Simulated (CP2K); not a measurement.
**C2H7NSSi (SMILES SCN1C[SiH2]1): PM3**

Aim: the vertical singlet–triplet gap of C2H7NSSi at PM3, from 2 runs. 

The results are computed with CP2K 2026.2.

3 further runs of the same task are left out: 2 that didn't finish, 1 set aside as unsound or not needed.

## Step 1: The system as given

C2H7NSSi has 12 atoms, charge 0, and is taken as a singlet. SMILES: `SCN1C[SiH2]1`. Geometry: a rough force-field guess. This is one conformer, not always the lowest.

Bond lengths: S1–C2 1.771 Å, C2–N3 1.454 Å, N3–C4 1.528 Å, N3–Si5 1.628 Å, S1–H6 1.366 Å, C2–H7 1.106 Å, C2–H8 1.118 Å, C4–H9 1.004 Å, C4–H10 1.090 Å, Si5–H11 1.504 Å, Si5–H12 1.464 Å. Some angles: S1–C2–N3 112.5°, C2–N3–C4 110.6°, C2–N3–Si5 128.7°, C4–N3–Si5 95.1°, S1–C2–H7 106.3°, S1–C2–H8 110.5°, N3–C2–H7 110.1°, N3–C2–H8 110.8°, C2–S1–H6 96.1°, N3–C4–H9 119.4°. A long bond or contact: C4–Si5 2.328 Å.

## Step 2: Energy and forces at PM3

File molecule.inp:

```
&GLOBAL
   PROJECT molecule
   RUN_TYPE ENERGY_FORCE
   PRINT_LEVEL MEDIUM
&END GLOBAL

&FORCE_EVAL
   METHOD QS
   &DFT
      &QS
         METHOD PM3
         EPS_DEFAULT 1.0E-10
         &SE
            &COULOMB
               CUTOFF [angstrom] 50
               RC_RANGE [angstrom] 0
            &END COULOMB
            &EXCHANGE
               CUTOFF [angstrom] 50
               RC_RANGE [angstrom] 0
            &END EXCHANGE
         &END SE
      &END QS
      &POISSON
         PERIODIC NONE
         POISSON_SOLVER ANALYTIC
      &END POISSON
      &SCF
         SCF_GUESS ATOMIC
         EPS_SCF 1.0E-07
         MAX_SCF 100
         ADDED_MOS 8
         &DIAGONALIZATION
            ALGORITHM STANDARD
         &END DIAGONALIZATION
         &MIXING
            METHOD DIRECT_P_MIXING
            ALPHA 0.4
         &END MIXING
      &END SCF
      &PRINT
         &MOMENTS
            PERIODIC F
            REFERENCE COM
            MAX_MOMENT 1
         &END MOMENTS
         &MO ON
            ENERGIES T
            OCCUPATION_NUMBERS T
            NDIGITS 6
            &EACH
               QS_SCF 0
            &END EACH
            ADD_LAST NUMERIC
         &END MO
         &HIRSHFELD OFF
         &END HIRSHFELD
      &END PRINT
   &END DFT
   &SUBSYS
      &CELL
         ABC 16.6 16.6 15.4
         PERIODIC NONE
      &END CELL
      &COORD
         S      6.471200     6.201450     7.626200
         C      8.176700     6.596550     7.893900
         N      8.384100     8.007350     8.176400
         C      9.799400     8.247950     8.698700
         Si     8.399400     9.260750     7.138200
         H      6.017500     6.708850     8.810000
         H      8.506300     5.984250     8.754200
         H      8.795600     6.270450     7.021300
         H     10.582500     8.081650     8.093300
         H      9.856900     9.087850     9.391200
         H      8.411600    10.615750     7.791800
         H      9.321300     9.129250     6.008800
      &END COORD
   &END SUBSYS
   &PRINT
      &FORCES ON
      &END FORCES
   &END PRINT
&END FORCE_EVAL
```

On the command line:

```console
$ OMP_NUM_THREADS=1 cp2k.psmp -i molecule.inp > molecule.out 2>&1
```

The log of the run:

```text
CP2K| version string:                                       CP2K version 2026.2
 CP2K| Input file name                                              molecule.inp

 GLOBAL| Basis set file name                                           BASIS_SET
 GLOBAL| Potential file name                                           POTENTIAL
 GLOBAL| Coordinate file name                                      __STD_INPUT__
 GLOBAL| Method name                                                        CP2K
 GLOBAL| Project name                                                   molecule
 GLOBAL| Run type                                                   ENERGY_FORCE
 GLOBAL| FFT library                                                       FFTW3
 GLOBAL| Diagonalization library                                       ScaLAPACK
 GLOBAL| Global print level                                               MEDIUM
 GLOBAL| Total number of message passing processes                             1
 GLOBAL| Number of threads for this process                                    1
 GLOBAL| CPU model name                          Intel(R) Xeon(R) Platinum 8488C

 CELL| Volume [angstrom^3]:                                          4243.624000
 CELL| Vector a [angstrom]:      16.600     0.000     0.000   |a| =    16.600000
 CELL| Vector b [angstrom]:       0.000    16.600     0.000   |b| =    16.600000
 CELL| Vector c [angstrom]:       0.000     0.000    15.400   |c| =    15.400000
 CELL| Angle (b,c), alpha [degree]:                                    90.000000
 CELL| Angle (a,c), beta  [degree]:                                    90.000000
 CELL| Angle (a,b), gamma [degree]:                                    90.000000
 CELL| Numerically orthorhombic:                                             YES
 CELL| Periodicity                                                          NONE

 GENERATE|  Preliminary Number of Bonds generated:                             0
 GENERATE|  Achieved consistency in connectivity generation.

                                   2008 - 2015

 SEMIEMPIRICAL|                             Coulomb Integral cutoff/taper values
 SEMIEMPIRICAL| Cutoff [a.u.]                                             94.486
 SEMIEMPIRICAL| Taper  [a.u.]                                             94.486
 SEMIEMPIRICAL| Range  [a.u.]                                              0.000

 SEMIEMPIRICAL|                            Exchange Integral cutoff/taper values
 SEMIEMPIRICAL| Cutoff [a.u.]                                             94.486
 SEMIEMPIRICAL| Taper  [a.u.]                                             94.486
 SEMIEMPIRICAL| Range  [a.u.]                                              0.000

 ATOMIC KIND INFORMATION

  1. Atomic kind: S                                     Number of atoms:       1

     Orbital Basis Set                                             Sulfur_STO-6G

       Number of orbital shell sets:                                           2
       Number of orbital shells:                                               2
       Number of primitive Cartesian functions:                               12
       Number of Cartesian basis functions:                                    4
       Number of spherical basis functions:                                    4
       Norm type:                                                              2

     AE Potential information for                                         Sulfur
       Gaussian exponent of the core charge distribution:               1.922338
       Electronic configuration (s p d ...):                       2   4   0   0

  2. Atomic kind: C                                     Number of atoms:       2

     Orbital Basis Set                                             Carbon_STO-6G

       Number of orbital shell sets:                                           2
       Number of orbital shells:                                               2
       Number of primitive Cartesian functions:                               12
       Number of Cartesian basis functions:                                    4
       Number of spherical basis functions:                                    4
       Norm type:                                                              2

     AE Potential information for                                         Carbon
       Gaussian exponent of the core charge distribution:               3.373250
       Electronic configuration (s p d ...):                       2   2   0   0

  3. Atomic kind: N                                     Number of atoms:       1

     Orbital Basis Set                                           Nitrogen_STO-6G

       Number of orbital shell sets:                                           2
       Number of orbital shells:                                               2
       Number of primitive Cartesian functions:                               12
       Number of Cartesian basis functions:                                    4
       Number of spherical basis functions:                                    4
       Norm type:                                                              2

     AE Potential information for                                       Nitrogen
       Gaussian exponent of the core charge distribution:               3.555556
       Electronic configuration (s p d ...):                       2   3   0   0

  4. Atomic kind: Si                                    Number of atoms:       1

     Orbital Basis Set                                            Silicon_STO-6G

       Number of orbital shell sets:                                           2
       Number of orbital shells:                                               2
       Number of primitive Cartesian functions:                               12
       Number of Cartesian basis functions:                                    4
       Number of spherical basis functions:                                    4
       Norm type:                                                              2

     AE Potential information for                                        Silicon
       Gaussian exponent of the core charge distribution:               1.623245
       Electronic configuration (s p d ...):                       2   2   0   0

  5. Atomic kind: H                                     Number of atoms:       7

     Orbital Basis Set                                           Hydrogen_STO-6G

       Number of orbital shell sets:                                           1
       Number of orbital shells:                                               1
       Number of primitive Cartesian functions:                                6
       Number of Cartesian basis functions:                                    1
       Number of spherical basis functions:                                    1
       Norm type:                                                              2

     AE Potential information for                                       Hydrogen
       Gaussian exponent of the core charge distribution:              12.500000
       Electronic configuration (s p d ...):                       1   0   0   0

 MOLECULE KIND INFORMATION

 All atoms are their own molecule, skipping detailed information

 TOTAL NUMBERS AND MAXIMUM NUMBERS

  Total number of            - Atomic kinds:                                   5
                             - Atoms:                                         12
                             - Shell sets:                                    17
                             - Shells:                                        17
                             - Primitive Cartesian functions:                102
                             - Cartesian basis functions:                     27
                             - Spherical basis functions:                     27

  Maximum angular momentum of the orbital basis functions:                     1

 MODULE QUICKSTEP: ATOMIC COORDINATES IN ANGSTROM

   Atom Kind Element         X             Y             Z       Z(eff)     Mass
      1    1 S    16      6.471200      6.201450      7.626200   6.0000  32.0650
      2    2 C     6      8.176700      6.596550      7.893900   4.0000  12.0107
      3    3 N     7      8.384100      8.007350      8.176400   5.0000  14.0067
[... 8 lines of this table left out ...]
     12    5 H     1      9.321300      9.129250      6.008800   1.0000   1.0079

 SCF PARAMETERS         Density guess:                                    ATOMIC
                        --------------------------------------------------------
                        max_scf:                                             100
                        max_scf_history:                                       0
                        max_diis:                                              4
                        --------------------------------------------------------
                        eps_scf:                                        1.00E-07
                        eps_scf_history:                                0.00E+00
                        eps_diis:                                       1.00E-01
                        eps_eigval:                                     1.00E-05
                        --------------------------------------------------------
                        level_shift [a.u.]:                             0.000000
                        added MOs                                         8    0
                        --------------------------------------------------------
                        Mixing method:                           DIRECT_P_MIXING
                        --------------------------------------------------------
                        No outer SCF

 PW_GRID| Information for grid number                                          1
 PW_GRID| Cutoff [a.u.]                                                      1.0
 PW_GRID| spherical cutoff:                                                   NO
 PW_GRID|   Bounds   1             -7       7                Points:          15
 PW_GRID|   Bounds   2             -7       7                Points:          15
 PW_GRID|   Bounds   3             -7       7                Points:          15
 PW_GRID| Volume element (a.u.^3)   8.485         Volume (a.u.^3)     28637.3946
 PW_GRID| Grid span                                                    FULLSPACE

 POISSON| Solver                                                        ANALYTIC
 POISSON| Periodicity                                                       NONE

 Extrapolation method: initial_guess

 Number of electrons:                                                         30
 Number of occupied orbitals:                                                 15
 Number of molecular orbitals:                                                23

 Number of orbital functions:                                                 27
 Number of independent orbital functions:                                     27

 SCF WAVEFUNCTION OPTIMIZATION

  Step     Update method      Time    Convergence         Total energy    Change
  ------------------------------------------------------------------------------
     1 P_Mix/Diag. 0.40E+00    0.0     0.82262578       -21.1992997077 -2.12E+01
     2 P_Mix/Diag. 0.40E+00    0.0     0.50086471       -23.4137918327 -2.21E+00
     3 P_Mix/Diag. 0.40E+00    0.0     0.30257958       -25.0598522939 -1.65E+00
     4 P_Mix/Diag. 0.40E+00    0.0     0.18232710       -26.1654175084 -1.11E+00
     5 P_Mix/Diag. 0.40E+00    0.0     0.10974339       -26.8729257301 -7.08E-01
     6 P_Mix/Diag. 0.40E+00    0.0     0.06602796       -27.3142930660 -4.41E-01
     7 DIIS/Diag.  0.35E-02    0.0     0.09974243       -27.5857768944 -2.71E-01
     8 DIIS/Diag.  0.18E-02    0.0     0.00550456       -28.0076376279 -4.22E-01
     9 DIIS/Diag.  0.32E-02    0.0     0.00680912       -28.0075207078  1.17E-04
    10 DIIS/Diag.  0.24E-02    0.0     0.01447072       -28.0075445937 -2.39E-05
    11 DIIS/Diag.  0.82E-03    0.0     0.00293670       -28.0076811521 -1.37E-04
    12 DIIS/Diag.  0.25E-03    0.0     0.00063477       -28.0076938095 -1.27E-05
    13 DIIS/Diag.  0.19E-03    0.0     0.00169710       -28.0076950973 -1.29E-06
    14 DIIS/Diag.  0.39E-04    0.0     0.00038356       -28.0076963596 -1.26E-06
    15 DIIS/Diag.  0.14E-04    0.0     0.00008555       -28.0076964215 -6.19E-08
    16 DIIS/Diag.  0.44E-05    0.0     0.00003212       -28.0076964269 -5.37E-09
    17 DIIS/Diag.  0.17E-05    0.0     0.00001354       -28.0076964277 -8.67E-10
    18 DIIS/Diag.  0.71E-06    0.0     0.00000481       -28.0076964279 -1.35E-10
    19 DIIS/Diag.  0.35E-06    0.0     0.00000148       -28.0076964279 -2.10E-11
    20 DIIS/Diag.  0.11E-06    0.0     0.00000035       -28.0076964279 -3.28E-12
    21 DIIS/Diag.  0.54E-07    0.0     0.00000027       -28.0076964279 -3.84E-13
    22 DIIS/Diag.  0.47E-07    0.0     0.00000020       -28.0076964279 -4.97E-14
    23 DIIS/Diag.  0.29E-07    0.0     0.00000015       -28.0076964279 -7.11E-14
    24 DIIS/Diag.  0.36E-07    0.0     0.00000009       -28.0076964279  4.26E-14

  *** SCF run converged in    24 steps ***

  Core-core repulsion energy [eV]:                           2046.28864512722953
  Core Hamiltonian energy [eV]:                             -1147.60003447548775
  Two-electron integral energy [eV]:                        -3321.63357817897622
  Electronic energy [eV]:                                   -2808.41682356497586

  Total energy [eV]:                                         -762.12817843774644

  Atomic reference energy [eV]:                               765.94504160347037
  Heat of formation [kcal/mol]:                                88.01896257471674

 MO| EIGENVALUES AND OCCUPATION NUMBERS
 MO|
 MO|  Index      Eigenvalue [a.u.]        Eigenvalue [eV]             Occupation
 MO|      1              -1.297499             -35.306741               2.000000
 MO|      2              -1.065663             -28.998177               2.000000
 MO|      3              -0.856665             -23.311051               2.000000
[... 19 lines of this table left out ...]
 MO|     23               0.127549               3.470785               0.000000
 MO| Sum:                                                              30.000000
 MO| E(Fermi):           -0.283016 a.u.         -7.701270 eV
 MO| Band gap:            0.224225 a.u.          6.101482 eV

 POPULATION ANALYSIS

  # Atom   Element   Kind        Atomic population                    Net charge
       1      S         1                 6.014744                     -0.014744
       2      C         2                 4.127383                     -0.127383
       4      C         2                 4.261358                     -0.261358
[... 8 lines of this table left out ...]
      12      H         5                 1.153445                     -0.153445
 # Total charge                          30.000000                     -0.000000

 SE_DIPOLE| Dipole type                                             non-periodic
 SE_DIPOLE| Moment [a.u.]          -0.73133354      -0.50068525      -0.15117856
 SE_DIPOLE| Moment [Debye]         -1.85886426      -1.27261484      -0.38425753
 SE_DIPOLE| Derivative [a.u.]       0.00000000       0.00000000       0.00000000

 ENERGY| Total FORCE_EVAL ( QS ) energy [hartree]            -28.007696427909508

 FORCES| Atomic forces [hartree/bohr]
 FORCES|   Atom     x               y               z               |f|
 FORCES|      1 -2.36265300E-02  8.11594216E-04  2.90985715E-03   2.38188764E-02
 FORCES|      2  1.16908606E-02 -9.56318443E-03 -7.25730810E-03   1.67570653E-02
 FORCES|      3  4.08100293E-02 -7.67358004E-02  9.54676662E-02   1.29104287E-01
[... 9 lines of this table left out ...]
 FORCES| Sum    -1.33226763E-15 -6.34908792E-16  4.37150316E-16
 FORCES| Total atomic force                                       1.53920324E-15

 MEMORY| Estimated peak process memory [MiB]                                 187

 -------------------------------------------------------------------------------
 ----                             MULTIGRID INFO                            ----
 -------------------------------------------------------------------------------
 total grid count     :          2970              cutoff [a.u.]            1.00

 -------------------------------------------------------------------------------
 -                                                                             -
 -                                T I M I N G                                  -
 -                                                                             -
 -------------------------------------------------------------------------------
 SUBROUTINE                       CALLS  ASD         SELF TIME        TOTAL TIME
                                MAXIMUM       AVERAGE  MAXIMUM  AVERAGE  MAXIMUM
 CP2K                                 1  1.0    0.007    0.007    0.115    0.115
 qs_forces                            1  2.0    0.000    0.000    0.098    0.098
 qs_energies                          1  3.0    0.000    0.000    0.093    0.093
 scf_env_do_scf                       1  4.0    0.000    0.000    0.090    0.090
 scf_env_do_scf_inner_loop           24  5.0    0.002    0.002    0.090    0.090
 qs_scf_new_mos                      24  6.0    0.010    0.010    0.068    0.068
 calculate_dm_sparse                 24  7.0    0.000    0.000    0.032    0.032
 cp_dbcsr_plus_fm_fm_t               24  8.0    0.000    0.000    0.032    0.032
 dbcsr_multiply_generic              24  9.0    0.001    0.001    0.023    0.023
 rebuild_ks_matrix                   25  6.9    0.000    0.000    0.017    0.017
 build_se_fock_matrix                25  7.9    0.000    0.000    0.017    0.017
 qs_ks_update_qs_env                 24  6.0    0.000    0.000    0.016    0.016
 make_m2s                            48 10.0    0.001    0.001    0.013    0.013
 build_fock_matrix_coulomb           25  8.9    0.004    0.004    0.012    0.012
 dbcsr_complete_redistribute         72  9.3    0.005    0.005    0.011    0.011
 -------------------------------------------------------------------------------

 -------------------------------------------------------------------------------
```

Run time: 1.3 s. Hardware: 1 thread of Intel Xeon Platinum 8488C (Sapphire Rapids), shared host; peak memory 0.18 GiB.

(Part 1 of 2 ends here.)
